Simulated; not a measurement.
# BaNd3Si: one candidate of a structure search

The task: take a trial cell of BaNd3Si to zero force and stress.

Computed with an electronic-structure code (DFT PBE, scalar-relativistic, plane waves, PAW; 4f electrons in the core of a trivalent norm-conserving potential, unless a step's input says otherwise).

1 further run of the same task is left out (it didn't finish).

### 1 The system as given

The structure is orthorhombic, space group Pmmm (No. 47). The conventional cell has a = 4.798 Å, b = 4.953 Å, c = 5.214 Å, α = 90.00°, β = 90.00°, γ = 90.00°. Ba (site symmetry mmm) has 6 Nd at 2.40 to 2.61 Å as nearest neighbours. Around Nd (site symmetry mmm) lie 2 Ba at 2.40 Å. Around Nd (site symmetry mmm) lie 2 Ba at 2.61 Å and 4 Si at 3.45 Å. Nd (site symmetry mmm) is surrounded by 2 Ba at 2.48 Å and 4 Nd at 3.45 Å and 4 Si at 3.54 Å. Around Si (site symmetry mmm) lie 12 Nd at 3.45 to 3.60 Å.

As a file:

```cif
data_structure
_symmetry_space_group_name_H-M 'Pmmm'
_symmetry_Int_Tables_number 47
_cell_length_a 4.7983
_cell_length_b 4.9531
_cell_length_c 5.2143
_cell_angle_alpha 90.000
_cell_angle_beta 90.000
_cell_angle_gamma 90.000
_cell_volume 123.93
loop_
_atom_site_label
_atom_site_type_symbol
_atom_site_symmetry_multiplicity
_atom_site_Wyckoff_symbol
_atom_site_fract_x
_atom_site_fract_y
_atom_site_fract_z
_atom_site_occupancy
Ba1 Ba 1 h 0.50000 0.50000 0.50000 1
Nd1 Nd 1 g 0.00000 0.50000 0.50000 1
Nd2 Nd 1 f 0.50000 0.50000 0.00000 1
Nd3 Nd 1 d 0.50000 0.00000 0.50000 1
Si1 Si 1 a 0.00000 0.00000 0.00000 1
```

The cell is invented: species swapped into a database cell of TiPbO3 (Pmmm, No. 47), with Ba on the Ti sites, Si on the Pb sites and Nd on the O sites. Lengths come from tabulated atomic sizes and are only a guess.

### 2 The guess as it stands, on a coarse mesh

Contents of input.yaml:

```yaml
crystal:
  lattice:
    - [4.79828281, 0.0, 0.0]
    - [0.0, 4.95306612, 0.0]
    - [0.0, 0.0, 5.21434032]
  atoms:
    - { symbol: Ba, position: [0.5, 0.5, 0.5] }
    - { symbol: Nd, position: [0.0, 0.5, 0.5] }
    - { symbol: Nd, position: [0.5, 0.5, 0.0] }
    - { symbol: Nd, position: [0.5, 0.0, 0.5] }
    - { symbol: Si, position: [0.0, 0.0, 0.0] }
basis:
  ecutwfc: 660
kpoints:
  mp_grid: { grid: [4, 4, 4] }
hamiltonian:
  xc: pbe
  pseudopotentials:
    kind: paw
    paw: { Nd: "pseudopotentials/pbe/nc/lanthanide_3plus/Nd.nc.paw" }
scf:
  occupations: { method: gaussian, width: 0.1 }
  lower_state_search: "off"
output:
  forces: true
  stress: true
  eigenvalues: true
```

Command:

```sh
$ dft run input.yaml --threads 1 --pin off --max-ram 2560MiB --backend cpu --events-out ev --progress --plain --runs-dir out
```

What it wrote (excerpt; [...] marks lines left out):

```text
[...]
SCF converged after 9 iterations
Free energy (F): -9694.390416 eV
[...]
E sigma→0 (E₀):  -9694.375940 eV
Entropy (-TS):   -0.028952 eV (-5.790 meV/atom)
Fermi energy:    13.398336 eV
[...]
--- Forces (eV/Å), atoms counted from 1 ---
  atom   1  Ba     0.00000000     0.00000000     0.00000000
  atom   2  Nd     0.00000000     0.00000000     0.00000000
  atom   3  Nd    -0.00000000     0.00000000     0.00000000
  atom   4  Nd     0.00000000     0.00000000     0.00000000
  atom   5  Si     0.00000000     0.00000000     0.00000000
[...]
--- Stress (GPa, compression-positive) ---
       50.228321       0.000000       0.000000
        0.000000      38.026259       0.000000
        0.000000       0.000000      23.353093
  P = ⅓ Tr σ = 37.2026 GPa (372.026 kbar)
--- Band table (eV; the first three rows and the last of 27) ---
[...]
```

Run time: 12 s. Hardware: 1 thread of Intel Xeon Platinum 8375C at 2.90GHz (Ice Lake), shared host; peak memory 0.52 GiB.

Read-out: pressure 37.2 GPa, largest force 0.00 eV/Å, gap on this mesh none (metal). A guess like this is first relaxed loosely on the coarse mesh.

### 3 Rough relaxation on the coarse mesh

input.yaml: that of step 2 with these lines changed.

```diff
@@ -27 +27,6 @@
   eigenvalues: true
+relax:
+  adjacent_minimum: "off"
+  f_tol: 0.04
+  max_steps: 70
+  cell: { stress_tol: 0.4 }
```

Command:

```sh
$ dft run input.yaml --threads 1 --pin off --max-ram 2560MiB --backend cpu --events-out ev --progress --plain --runs-dir out
```

What it wrote:

```text
Warning: RAYON_NUM_THREADS=1 ignored (pool sized by the plan → 1); use --threads N
Nd: read from a norm-conserving record beside PAW files; such a site has no one-centre terms, and under a hybrid no exact exchange with its core (scaled_semilocal), whatever hamiltonian.pseudopotentials.frozen_core_exchange says
Engine: dft, x86_64-unknown-linux-gnu
Pseudopotentials: kind: paw
Pseudopotential: Ba, paw, valence charge 10, recommended cutoff 420 eV (normal), Ba.paw
Pseudopotential: Nd, nc, valence charge 11, recommended cutoff 653.07327 eV (normal), <dir>
Pseudopotential: Si, paw, valence charge 4, recommended cutoff 420 eV (normal), Si.paw
Functional definition: PBE
  parameter kappa = 0.804
  parameter beta = 0.06672455060314922
  exchange = pbe_x(kappa = kappa, mu = beta*pi^2/3)
  correlation = pbe_c(beta = beta)
Crystal: 5 atoms, lattice volume = 123.925 Å³
Basis set: ecut = 660 eV, 4741 PW (Γ), exchange–correlation on 90×90×90 points (8 copies of the dense FFT grid, shifted against one another)
Bands: 29, of which v1, the nominal top of the filled ones, is band 24 counted from 1 (23 counted from 0)
Symmetry: 8 space group operations
Space group: Pmmm (ITA 47), of the structure as read, at distance tolerance 5.0e-5 Å
k-points: 27 of 64
Non-local potential: Ba, projectors of the file, l = 0: 3, l = 1: 2, l = 2: 2, l = 3: 2
Non-local potential: Nd, projectors of the file, l = 0: 2, l = 1: 2, l = 2: 2, l = 3: 1
Non-local potential: Si, projectors of the file, l = 0: 2, l = 1: 2, l = 2: 2
PAW form: soft (Blöchl's): semilocal exchange-correlation on the pseudo side does not see the compensation charge
PAW one-centre angular grid: Ba, 194 points (default); XC on 64 Gauss nodes
PAW one-centre angular grid: Si, 110 points (default); XC on 64 Gauss nodes
Initial density: superposition of atomic densities (chi_scale 0.1, normalization cell, long waves kept (reshape's long-wave potential 0.00 eV rms))
Initial wavefunctions: pseudopotential atomic-orbital guess
Functional: x = pbe(κ = 0.804, μ = 0.2195149727645171), c = pbe(β = 0.06672455060314922)
SCF iter   1: F=—  HF=-9704.564577 eV  |F-HF|=—  |Δ(HF+E_count)|=         —  Δρ=9.81e-2  dr2=5.70e1  ethr=3.10e-3  ⟨swp⟩=10.4  Hψ=4818  notcnv=0
preconditioner: auto → Kerker (q_TF=auto, 2.321 Å⁻¹)  [metal: Δε(μ)=0.028 eV  Ē_g=4.200 eV  σ=0.100 eV  W_gap=0.16  n_scr=26 (ndim 8)  ℏωp=13.4 eV  f_vac=0.000  D(μ)=6.10/eV (n_scr^D=56)]
SCF iter   2: F=—  HF=-9696.130822 eV  |F-HF|=—  |Δ(HF+E_count)|=    8.43e0  Δρ=4.03e-2  dr2=7.85e0  ethr=3.10e-3  ⟨swp⟩=5.3  Hψ=2217  notcnv=0  defer=14
SCF iter   3: F=—  HF=-9694.521369 eV  |F-HF|=—  |Δ(HF+E_count)|=    1.61e0  Δρ=1.23e-2  dr2=5.32e-1  ethr=3.10e-3  ⟨swp⟩=5.7  Hψ=2075  notcnv=0  defer=8
SCF iter   4: F=—  HF=-9694.400375 eV  |F-HF|=—  |Δ(HF+E_count)|=   1.21e-1  Δρ=5.61e-3  dr2=5.90e-2  ethr=1.13e-3  ⟨swp⟩=3.5  Hψ=1240  notcnv=0  defer=10
SCF iter   5: F=—  HF=-9694.390711 eV  |F-HF|=—  |Δ(HF+E_count)|=   9.66e-3  Δρ=1.13e-3  dr2=2.37e-3  ethr=1.26e-4  ⟨swp⟩=2.3  Hψ=1094  notcnv=0  defer=10
SCF iter   6: F=—  HF=-9694.390470 eV  |F-HF|=—  |Δ(HF+E_count)|=   2.42e-4  Δρ=4.38e-4  dr2=3.32e-4  ethr=5.05e-6  ⟨swp⟩=2.2  Hψ=1225  notcnv=0  defer=9
SCF iter   7: F=—  HF=-9694.390462 eV  |F-HF|=—  |Δ(HF+E_count)|=   7.99e-6  Δρ=1.00e-4  dr2=1.41e-5  ethr=7.07e-7  ⟨swp⟩=2.1  Hψ=1232  notcnv=0  defer=9
SCF iter   8: F=—  HF=-9694.390415 eV  |F-HF|=—  |Δ(HF+E_count)|=   4.61e-5  Δρ=2.72e-5  dr2=1.15e-6  ethr=3.01e-8  ⟨swp⟩=2.3  Hψ=1378  notcnv=0  defer=9
SCF iter   9: F=-9694.390416 eV  HF=-9694.390416 eV  |F-HF|=8.48e-9  |Δ(HF+E_count)|=   2.16e-7  Δρ=5.78e-6  dr2=4.75e-8  ethr=2.13e-10  ⟨swp⟩=11.6  Hψ=4986  notcnv=0
SCF 1 converged in 9 iterations: F = -9694.390416 eV  dr2 = 4.75e-8
relax step   1: F+E_penalty+E_count = -9694.39041560 eV  Δ(F+E_penalty+E_count) = +0.000e0 eV  max|allowed force component| = 2.524e-30 eV/Å  Δτ_max = 0.0000 Å  P = +37.203 GPa  Ω = 123.925 Å³  (9 SCF iters, dr2 threshold 1.00e-7 eV, accepted)
Crystal: 5 atoms, lattice volume = 137.991 Å³
Basis set: ecut = 660 eV, 5307 PW (Γ), exchange–correlation on 90×90×90 points (8 copies of the dense FFT grid, shifted against one another)
Initial density: handed on by an earlier stage of this run
Initial wavefunctions: those handed on with the density
iter 1 solved again at ethr=2.34e-3 eV; its pass at ethr=3.10e-3 eV (dr2=1.10e0 eV) is discarded
SCF iter   1: F=—  HF=-9697.260202 eV  |F-HF|=—  |Δ(HF+E_count)|=         —  Δρ=1.25e-2  dr2=1.10e0  ethr=2.34e-3  ⟨swp⟩=1.0  Hψ=5429  notcnv=0
preconditioner: auto → Kerker (q_TF=auto, 2.280 Å⁻¹)  [metal: Δε(μ)=0.044 eV  Ē_g=6.505 eV  σ=0.100 eV  W_gap=0.24  n_scr=26 (ndim 8)  ℏωp=14.5 eV  f_vac=0.000  D(μ)=5.26/eV (n_scr^D=32)]
SCF iter   2: F=—  HF=-9697.083126 eV  |F-HF|=—  |Δ(HF+E_count)|=   1.77e-1  Δρ=6.85e-3  dr2=3.26e-1  ethr=2.34e-3  ⟨swp⟩=2.4  Hψ=985  notcnv=0
SCF iter   3: F=—  HF=-9697.025936 eV  |F-HF|=—  |Δ(HF+E_count)|=   5.72e-2  Δρ=2.58e-3  dr2=1.63e-2  ethr=6.93e-4  ⟨swp⟩=3.2  Hψ=1400  notcnv=0  defer=5
SCF iter   4: F=—  HF=-9697.025134 eV  |F-HF|=—  |Δ(HF+E_count)|=   8.02e-4  Δρ=1.17e-3  dr2=7.90e-3  ethr=3.46e-5  ⟨swp⟩=2.1  Hψ=1136  notcnv=0  defer=6
SCF iter   5: F=—  HF=-9697.024087 eV  |F-HF|=—  |Δ(HF+E_count)|=   1.05e-3  Δρ=5.14e-4  dr2=1.72e-3  ethr=1.68e-5  ⟨swp⟩=1.2  Hψ=783  notcnv=0  defer=6
SCF iter   6: F=—  HF=-9697.023820 eV  |F-HF|=—  |Δ(HF+E_count)|=   2.67e-4  Δρ=1.17e-4  dr2=4.47e-5  ethr=3.67e-6  ⟨swp⟩=2.1  Hψ=1056  notcnv=0  defer=6
SCF iter   7: F=—  HF=-9697.023756 eV  |F-HF|=—  |Δ(HF+E_count)|=   6.40e-5  Δρ=2.06e-5  dr2=8.56e-7  ethr=9.52e-8  ⟨swp⟩=2.1  Hψ=1447  notcnv=0  defer=5
SCF iter   8: F=-9697.023756 eV  HF=-9697.023756 eV  |F-HF|=3.59e-8  |Δ(HF+E_count)|=   6.60e-8  Δρ=6.22e-6  dr2=8.97e-8  ethr=1.06e-9  ⟨swp⟩=9.4  Hψ=4212  notcnv=0
SCF 2 converged in 8 iterations: F = -9697.023756 eV  dr2 = 8.97e-8
relax step   2: F+E_penalty+E_count = -9697.02375562 eV  Δ(F+E_penalty+E_count) = -2.633e0 eV  max|allowed force component| = 1.590e-28 eV/Å  Δτ_max = 0.0000 Å  P = +20.214 GPa  Ω = 137.991 Å³  energy of the carried Pulay correction = -3.499e-4 eV  (8 SCF iters, dr2 threshold 5.00e-7 eV, accepted)
Crystal: 5 atoms, lattice volume = 155.352 Å³
Basis set: ecut = 660 eV, 5971 PW (Γ), exchange–correlation on 90×90×90 points (8 copies of the dense FFT grid, shifted against one another)
iter 1 solved again at ethr=2.46e-3 eV; its pass at ethr=3.10e-3 eV (dr2=1.16e0 eV) is discarded
SCF iter   1: F=—  HF=-9698.797313 eV  |F-HF|=—  |Δ(HF+E_count)|=         —  Δρ=1.19e-2  dr2=1.15e0  ethr=2.46e-3  ⟨swp⟩=1.0  Hψ=5347  notcnv=0
preconditioner: auto → Kerker (q_TF=auto, 2.235 Å⁻¹)  [metal: Δε(μ)=0.037 eV  Ē_g=5.613 eV  σ=0.100 eV  W_gap=0.21  n_scr=26 (ndim 8)  ℏωp=13.2 eV  f_vac=0.000  D(μ)=5.02/eV (n_scr^D=32)]
SCF iter   2: F=—  HF=-9698.623459 eV  |F-HF|=—  |Δ(HF+E_count)|=   1.74e-1  Δρ=5.95e-3  dr2=2.92e-1  ethr=2.46e-3  ⟨swp⟩=2.1  Hψ=987  notcnv=0
SCF iter   3: F=—  HF=-9698.577059 eV  |F-HF|=—  |Δ(HF+E_count)|=   4.64e-2  Δρ=2.45e-3  dr2=1.53e-2  ethr=6.22e-4  ⟨swp⟩=3.0  Hψ=1252  notcnv=0  defer=3
SCF iter   4: F=—  HF=-9698.578005 eV  |F-HF|=—  |Δ(HF+E_count)|=   9.46e-4  Δρ=1.32e-3  dr2=1.42e-2  ethr=3.25e-5  ⟨swp⟩=2.0  Hψ=1097  notcnv=0  defer=3
SCF iter   5: F=—  HF=-9698.576406 eV  |F-HF|=—  |Δ(HF+E_count)|=   1.60e-3  Δρ=5.72e-4  dr2=2.86e-3  ethr=3.03e-5  ⟨swp⟩=1.3  Hψ=788  notcnv=0  defer=3
SCF iter   6: F=—  HF=-9698.576030 eV  |F-HF|=—  |Δ(HF+E_count)|=   3.76e-4  Δρ=1.11e-4  dr2=6.72e-5  ethr=6.09e-6  ⟨swp⟩=2.0  Hψ=933  notcnv=0  defer=3
SCF iter   7: F=—  HF=-9698.575967 eV  |F-HF|=—  |Δ(HF+E_count)|=   6.28e-5  Δρ=2.35e-5  dr2=2.21e-6  ethr=1.43e-7  ⟨swp⟩=2.1  Hψ=1001  notcnv=0  defer=2
SCF iter   8: F=-9698.575967 eV  HF=-9698.575967 eV  |F-HF|=6.52e-8  |Δ(HF+E_count)|=   1.29e-7  Δρ=7.36e-6  dr2=1.76e-7  ethr=1.06e-9  ⟨swp⟩=9.4  Hψ=4121  notcnv=0
SCF 3 converged in 8 iterations: F = -9698.575967 eV  dr2 = 1.76e-7
relax step   3: F+E_penalty+E_count = -9698.57596731 eV  Δ(F+E_penalty+E_count) = -1.552e0 eV  max|allowed force component| = 1.439e-28 eV/Å  Δτ_max = 0.0000 Å  P = +8.680 GPa  Ω = 155.352 Å³  energy of the carried Pulay correction = -7.331e-4 eV  (8 SCF iters, dr2 threshold 5.00e-7 eV, accepted)
[... 12 lines left out ...]
relax step   4: F+E_penalty+E_count = -9699.14505530 eV  Δ(F+E_penalty+E_count) = -5.691e-1 eV  max|allowed force component| = 1.578e-29 eV/Å  Δτ_max = 0.0000 Å  P = +2.703 GPa  Ω = 171.538 Å³  energy of the carried Pulay correction = -1.050e-3 eV  (7 SCF iters, dr2 threshold 5.00e-7 eV, accepted)
[... 13 lines left out ...]
relax step   5: F+E_penalty+E_count = -9699.24369082 eV  Δ(F+E_penalty+E_count) = -9.864e-2 eV  max|allowed force component| = 6.607e-30 eV/Å  Δτ_max = 0.0000 Å  P = -0.038 GPa  Ω = 182.280 Å³  energy of the carried Pulay correction = -1.247e-3 eV  (8 SCF iters, dr2 threshold 5.00e-7 eV, accepted)
[... 11 lines left out ...]
relax step   6: F+E_penalty+E_count = -9699.25440536 eV  Δ(F+E_penalty+E_count) = -1.071e-2 eV  max|allowed force component| = 6.311e-30 eV/Å  Δτ_max = 0.0000 Å  P = +0.049 GPa  Ω = 182.024 Å³  energy of the carried Pulay correction = -1.240e-3 eV  (6 SCF iters, dr2 threshold 5.00e-7 eV, accepted)
[... 10 lines left out ...]
relax step   7: F+E_penalty+E_count = -9699.30429763 eV  Δ(F+E_penalty+E_count) = -4.989e-2 eV  max|allowed force component| = 7.889e-30 eV/Å  Δτ_max = 0.0000 Å  P = +0.518 GPa  Ω = 182.024 Å³  stress off target by 7.74e-1 GPa  SCF on the basis re-selected at this cell (its energy is not comparable with the rows above)  (5 SCF iters)
[... 12 lines left out ...]
relax step   8: F+E_penalty+E_count = -9699.30930041 eV  Δ(F+E_penalty+E_count) = -5.003e-3 eV  max|allowed force component| = 1.260e-28 eV/Å  Δτ_max = 0.0000 Å  P = +0.153 GPa  Ω = 183.957 Å³  energy of the carried Pulay correction = -3.138e-5 eV  (6 SCF iters, dr2 threshold 5.00e-7 eV, accepted)
iter 1 solved again at ethr=1.22e-7 eV; its pass at ethr=3.10e-3 eV (dr2=5.73e-5 eV) is discarded
SCF iter   1: F=—  HF=-9699.309163 eV  |F-HF|=—  |Δ(HF+E_count)|=         —  Δρ=5.00e-6  dr2=1.03e-7  ethr=1.22e-7  ⟨swp⟩=5.0  Hψ=6974  notcnv=0
preconditioner: auto → Kerker (q_TF=auto, 2.173 Å⁻¹)  [metal: Δε(μ)=0.017 eV  Ē_g=2.708 eV  σ=0.100 eV  W_gap=0.09  n_scr=26 (ndim 8)  ℏωp=10.6 eV  f_vac=0.000  D(μ)=7.27/eV (n_scr^D=56)]
SCF iter   2: F=—  HF=-9699.309326 eV  |F-HF|=—  |Δ(HF+E_count)|=   1.63e-4  Δρ=3.03e-6  dr2=3.02e-8  ethr=2.19e-10  ⟨swp⟩=3.1  Hψ=1612  notcnv=0
SCF iter   3: F=—  HF=-9699.309326 eV  |F-HF|=—  |Δ(HF+E_count)|=   9.56e-9  Δρ=1.26e-6  dr2=9.02e-9  ethr=6.43e-11  ⟨swp⟩=1.3  Hψ=819  notcnv=0
SCF iter   4: F=-9699.309326 eV  HF=-9699.309326 eV  |F-HF|=6.18e-11  |Δ(HF+E_count)|=  6.02e-10  Δρ=3.08e-7  dr2=2.75e-10  ethr=6.81e-12  ⟨swp⟩=6.6  Hψ=3171  notcnv=0
SCF 9 converged in 4 iterations: F = -9699.309326 eV  dr2 = 2.75e-10
relax step   9: F+E_penalty+E_count = -9699.30932619 eV  Δ(F+E_penalty+E_count) = -2.579e-5 eV  max|allowed force component| = 1.269e-28 eV/Å  Δτ_max = 0.0000 Å  P = +0.152 GPa  Ω = 183.957 Å³  stress off target by 1.79e-1 GPa  SCF on the basis re-selected at this cell (its energy is not comparable with the rows above)  (4 SCF iters)
basis re-selected at this cell: Δ(F+E_penalty+E_count) = -2.579e-5 eV, ΔP = -0.001 GPa vs the last step (what re-selecting the basis moved, of the pressure what is left beyond the Pulay correction that the steps carried, after the strain that the cell walked since its last selection, with what the two solves' SCF thresholds leave and, on support functions, any second-order correction that the steps lacked; it is no measure of the basis error at this ecutwfc). This SCF's stress stands 1.79e-1 GPa from its target on what of the cell is left free (relax.cell.stress_tol is 4.00e-1 GPa) and its largest allowed force component is 1.27e-28 eV/Å (relax.f_tol is 4.00e-2 eV/Å): within both
SCF converged after 4 iterations
Free energy (F): -9699.309326 eV
Harris-Foulkes:  -9699.309326 eV  (|F-HF|=6.18e-11)
Internal energy: -9699.272979 eV  (E = F + TS)
E sigma→0 (E₀):  -9699.291152 eV
Entropy (-TS):   -0.036348 eV (-7.270 meV/atom)
Fermi energy:    8.454919 eV
--- Per-component energies (eV) ---
  E_band       = -352.672131
  E_kinetic    = 937.095653
  E_local      = -2310.302288  (includes V_loc(G=0)·N_el)
  E_nonlocal   = 241.212003
  E_hartree    = 769.852429
  E_xc         = -986.090113
  E_vxc        = -721.974602  (∫ρ·V_xc dr)
  E_paw        = -5739.092527  (= ΣΔE_a)
  E_vpaw       = -38.408289  (= ΣTr[D̂ρ^β])
  E_aug_tail   = 0.000001  (compensation charges beyond the density's cutoff)
  E_ewald      = -2611.948137
  E_smearing   = -0.036348  (= −TS)
  E_closure    = -0.000000  (closes the sum)
  Σ components = -9699.309326   (vs F -9699.309326, Δ=0.00e0)
--- Forces (eV/Å), atoms counted from 1 ---
  atom   1  Ba    -0.00000000     0.00000000     0.00000000
  atom   2  Nd    -0.00000000     0.00000000     0.00000000
  atom   3  Nd    -0.00000000     0.00000000     0.00000000
  atom   4  Nd     0.00000000    -0.00000000     0.00000000
  atom   5  Si     0.00000000     0.00000000     0.00000000
  max |Σ_I F_I| component: 4.45e-28 eV/Å
--- Stress (GPa, compression-positive) ---
        0.179251      -0.000000      -0.000000
       -0.000000       0.153563      -0.000000
       -0.000000      -0.000000       0.124597
  P = ⅓ Tr σ = 0.1525 GPa (1.525 kbar)
--- Band table (eV; the first three rows and the last of 27) ---
  k-point 0: bands = ["-30.1657", "-30.0996", "-30.0982", "-19.4705", "-12.0830", "-12.0813", "-12.0794", "-11.1123", "-11.1121", "-11.1110", "-11.1109", "-11.1099", "-11.1099", "-3.9918", "-3.9884", "-3.9854", "1.9874", "6.1886", "6.1899", "6.1911", "7.5261", "7.5287", "7.5318", "8.2321", "8.2327", "8.3906", "8.3919", "8.3931", "9.9296"]
  k-point 1: bands = ["-30.1567", "-30.1068", "-30.0982", "-19.5249", "-12.0693", "-12.0676", "-11.7593", "-11.1269", "-11.1268", "-11.1265", "-11.1127", "-11.1109", "-11.1098", "-4.6576", "-4.0151", "-4.0121", "2.1038", "6.2495", "6.5336", "6.5343", "6.6144", "7.6856", "8.1995", "8.3533", "8.3535", "8.4446", "8.4623", "9.8859", "10.1124"]
  k-point 2: bands = ["-30.1431", "-30.1187", "-30.0982", "-19.5776", "-12.0551", "-12.0534", "-11.3483", "-11.1965", "-11.1420", "-11.1419", "-11.1148", "-11.1107", "-11.1096", "-5.3131", "-4.0415", "-4.0384", "2.2315", "6.0613", "6.3155", "6.8925", "6.8926", "7.7967", "8.7694", "8.8663", "8.8683", "8.9703", "8.9970", "9.3560", "9.3561"]
  k-point 26: bands = ["-30.1186", "-30.1174", "-30.1164", "-19.7863", "-11.4877", "-11.4875", "-11.2769", "-11.2768", "-11.2766", "-11.0687", "-11.0080", "-11.0074", "-11.0067", "-5.4429", "-5.4418", "-5.4406", "2.2620", "7.5154", "7.5158", "7.5163", "7.9136", "7.9158", "7.9182", "8.9704", "8.9721", "8.9742", "9.3158", "10.8575", "10.8579"]
--- Relaxed structure (7 steps of the walk, 7 accepted, 2 SCFs on fresh bases) ---
  F+E_penalty+E_count = -9699.30932619 eV   max|allowed force component| = 1.269e-28 eV/Å   (the final SCF, on the basis selected at the relaxed cell)
  cell:  # Å, volume = 183.9568 Å³
    - [5.685285962180971, 0.0, 0.0]
    - [0.0, 5.687202949450932, 0.0]
    - [0.0, 0.0, 5.689377520930882]
  atoms:
    - { symbol: Ba, position: [0.5, 0.5000000000000001, 0.5] }
    - { symbol: Nd, position: [-1.7560331144162297e-36, 0.5000000000000001, 0.5] }
    - { symbol: Nd, position: [0.5, 0.5000000000000001, 0.0] }
    - { symbol: Nd, position: [0.5, 0.0, 0.5] }
    - { symbol: Si, position: [1.2543093674401634e-37, 0.0, 0.0] }
```

Run time: 1.7 min. Hardware: 1 thread of Intel Xeon Platinum 8375C at 2.90GHz (Ice Lake), shared host; peak memory 0.62 GiB.

Step by step:

```
step  energy from step 1 (eV/cell)  largest force component (eV/Å)  pressure (GPa)  volume (Å³)
   1                        0.0000                          0.0000           37.20       123.93
   2                       -2.6333                          0.0000           20.21       137.99
   3                       -4.1856                          0.0000            8.68       155.35
   4                       -4.7546                          0.0000            2.70       171.54
   5                       -4.8533                          0.0000           -0.04       182.28
   6                       -4.8640                          0.0000            0.05       182.02
   7                       -4.9139                          0.0000            0.52       182.02
   8                       -4.9189                          0.0000            0.15       183.96
   9                       -4.9189                          0.0000            0.15       183.96
```

Step 1 is the start. Steps 7, 9 each repeat the geometry before them on a plane-wave basis chosen anew, so the energy can jump there without any move.

|  | before | after | change |
| --- | --- | --- | --- |
| a (Å) | 4.798 | 5.685 | +18.5 % |
| b (Å) | 4.953 | 5.687 | +14.8 % |
| c (Å) | 5.214 | 5.689 | +9.1 % |
| volume (Å³/atom) | 24.79 | 36.79 | +48.4 % |
| shortest distance (Å) | 2.399 | 2.843 | +18.5 % |
| space group (0.01 Å) | Pmmm | Pm-3m | changed |

Forces and stress were held to the start's 8 operations: a distortion of lower symmetry was not tested.

(Part 1 of 2 ends here.)
